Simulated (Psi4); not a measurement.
# [SiCl3]+ (SMILES Cl[Si+](Cl)Cl): BLYP/aug-cc-pVDZ

What is the energy change on altering one bond length of [SiCl3]+ at BLYP/aug-cc-pVDZ? 

Program for the calculation: Psi4 1.11.

## 1. The molecule

The species is [SiCl3]+ (4 atoms), meant as a singlet with charge +1. As SMILES, `Cl[Si+](Cl)Cl`. Geometry: relaxed at PBE0-D4/def2-TZVP.

Bond lengths: Cl1–Si2 1.947 Å, Si2–Cl3 1.947 Å, Si2–Cl4 1.947 Å. Angles: Cl1–Si2–Cl3 120.0°, Cl1–Si2–Cl4 120.0°, Cl3–Si2–Cl4 120.0°.

## 2. A single-point energy at BLYP/aug-cc-pVDZ

File run.py:

```python
import numpy as np
from ase.calculators.psi4 import Psi4
from ase import Atoms

atoms = Atoms(['Cl', 'Si', 'Cl', 'Cl'], positions=[
    [-1.556000, -0.622300, 0.990900],
    [0.000000, -0.000100, -0.000100],
    [1.772000, -0.669600, 0.449500],
    [-0.216000, 1.292000, -1.440300],
])
calc = Psi4(atoms=atoms, method='blyp', basis='aug-cc-pVDZ', memory='2200MB', num_threads=1, charge=1, multiplicity=1, label='psi4-calc', reference='rks')
calc.psi4.set_options({'puream': True, 'e_convergence': 1e-09, 'd_convergence': 1e-08, 'scf_type': 'pk', 'dft_radial_points': 99, 'dft_spherical_points': 590})
atoms.calc = calc

print(f'energy: {atoms.get_potential_energy():.6f} eV')
```

Started as:

```sh
python run.py
```

psi4-calc.dat:

```text
[...]
  Running in c1 symmetry.
[...]
  Nuclear repulsion =  330.127150927455659
[...]
  Multiplicity = 1
[...]
  Nalpha       = 32
  Nbeta        = 32
[...]
    Number of basis functions: 108
[...]
   @RKS iter   1: -1669.85880144702742    6.00071e-01   2.71571e-03 DIIS/ADIIS
[...]
   @RKS iter   9: -1669.90304994404573   -3.18323e-12   5.77006e-09 DIIS
[...]
    Orbital Energies [Eh]
    ---------------------
    Doubly Occupied:
       1A   -101.003648     2A   -101.003647     3A   -101.003645
       4A    -65.871199     5A     -9.434280     6A     -9.434252
       7A     -9.434250     8A     -7.265086     9A     -7.265084
      10A     -7.265082    11A     -7.257960    12A     -7.257960
      13A     -7.257957    14A     -7.255862    15A     -7.255861
      16A     -7.255856    17A     -5.427325    18A     -3.849558
      19A     -3.845682    20A     -3.845682    21A     -1.039407
      22A     -1.002225    23A     -1.002222    24A     -0.714271
      25A     -0.624571    26A     -0.624568    27A     -0.576758
      28A     -0.541276    29A     -0.541275    30A     -0.532749
      31A     -0.532747    32A     -0.508919
[...]
  @RKS Final Energy: -1669.90304994404573
   => Energetics <=
    Nuclear Repulsion Energy =            330.1271509274556593
    One-Electron Energy =               -2949.5507161162768170
    Two-Electron Energy =                1054.9637922029123729
    DFT Exchange-Correlation Energy =    -105.4432769581369911
    Empirical Dispersion Energy =           0.0000000000000000
    VV10 Nonlocal Energy =                  0.0000000000000000
    Total Energy =                      -1669.9030499440457334
[...]
 Multipole Moments:
 ------------------------------------------------------------------------------------
     Multipole            Electronic (a.u.)      Nuclear  (a.u.)        Total (a.u.)
 ------------------------------------------------------------------------------------
 L = 1.  Multiply by 2.5417464519 to convert [e a0] to [Debye]
 Dipole X            :          0.0000178            0.0000000            0.0000178
 Dipole Y            :         -0.0000497           -0.0000794           -0.0001291
 Dipole Z            :         -0.0000637           -0.0000794           -0.0001431
 Magnitude           :                                                    0.0001935
[...]
```

On the terminal:

```text
energy: -45440.376515 eV
```

It took 20 s on 1 thread of Intel Xeon 6975P-C (Granite Rapids), shared host; peak memory 0.9 GiB.

## 3. The distorted shape, same level

File cl3si.in:

```
memory 2200 MB

molecule {
  1 1
  Cl
  Si 1 1.946882
  Cl 2 1.946883 1 119.99894
  Cl 2 2.2389 1 119.99845 3 -179.98093
  symmetry c1
  no_reorient
  no_com
}

set basis aug-cc-pVDZ
set puream true
set e_convergence 1e-09
set d_convergence 1e-08
set scf_type pk
set dft_radial_points 99
set dft_spherical_points 590

energy_value, wavefunction = energy("blyp", return_wfn=True)
print_variables()
```

Started as:

```sh
psi4 -i cl3si.in -o cl3si.out -n 1
```

cl3si.out:

```text
[...]
  Running in c1 symmetry.
[...]
  Nuclear repulsion =  315.293477662279543
[...]
  Multiplicity = 1
[...]
  Nalpha       = 32
  Nbeta        = 32
[...]
    Number of basis functions: 108
[...]
   @RKS iter   1: -1669.84632182061591    4.21131e-01   2.63984e-03 ADIIS/DIIS
[...]
   @RKS iter  11: -1669.89010090030024   -5.00222e-12   2.36938e-09 DIIS
[...]
    Orbital Energies [Eh]
    ---------------------
    Doubly Occupied:
       1A   -101.014921     2A   -101.014918     3A   -100.985983
       4A    -65.885295     5A     -9.445207     6A     -9.445191
       7A     -9.411059     8A     -7.276180     9A     -7.276177
      10A     -7.268862    11A     -7.268859    12A     -7.266807
      13A     -7.266804    14A     -7.244363    15A     -7.234270
      16A     -7.232564    17A     -5.437118    18A     -3.859879
      19A     -3.855977    20A     -3.855388    21A     -1.038176
      22A     -1.011368    23A     -0.956892    24A     -0.716491
      25A     -0.629410    26A     -0.602710    27A     -0.574440
      28A     -0.544171    29A     -0.541099    30A     -0.532113
      31A     -0.500839    32A     -0.491876
[...]
  @RKS Final Energy: -1669.89010090030024
   => Energetics <=
    Nuclear Repulsion Energy =            315.2934776622795425
    One-Electron Energy =               -2920.0066560092550390
    Two-Electron Energy =                1040.1779159653654006
    DFT Exchange-Correlation Energy =    -105.3548385186901442
    Empirical Dispersion Energy =           0.0000000000000000
    VV10 Nonlocal Energy =                  0.0000000000000000
    Total Energy =                      -1669.8901009003002400
[...]
 Multipole Moments:
 ------------------------------------------------------------------------------------
     Multipole            Electronic (a.u.)      Nuclear  (a.u.)        Total (a.u.)
 ------------------------------------------------------------------------------------
 L = 1.  Multiply by 2.5417464519 to convert [e a0] to [Debye]
 Dipole X            :          0.0001646            0.0001281            0.0002927
 Dipole Y            :         -0.3574178           -0.0501943           -0.4076121
 Dipole Z            :         -0.2063201           -0.0289619           -0.2352820
 Magnitude           :                                                    0.4706435
[...]
```

Wall time 20 s (1 thread of Intel Xeon 6975P-C (Granite Rapids), shared host); peak memory 0.87 GiB.

## 4. Results

At BLYP/aug-cc-pVDZ:

```
                                                           quantity           value
                                          first shape: total energy  -1669.90305 Eh
                                           first shape: HOMO energy       -13.85 eV
                                           first shape: LUMO energy        -9.02 eV
                                         first shape: HOMO–LUMO gap         4.83 eV
                                      distorted shape: total energy  -1669.89010 Eh
                                       distorted shape: HOMO energy       -13.38 eV
                                       distorted shape: LUMO energy        -9.67 eV
                                     distorted shape: HOMO–LUMO gap         3.71 eV
energy change with the Si2–Cl4 bond stretched from 1.947 to 2.239 Å        0.352 eV
```

**Reading.** With the Si2–Cl4 bond stretched from 1.947 to 2.239 Å the energy rises by 0.35 eV (8.1 kcal/mol). The first shape isn't relaxed at this level, so the change isn't measured from a minimum.
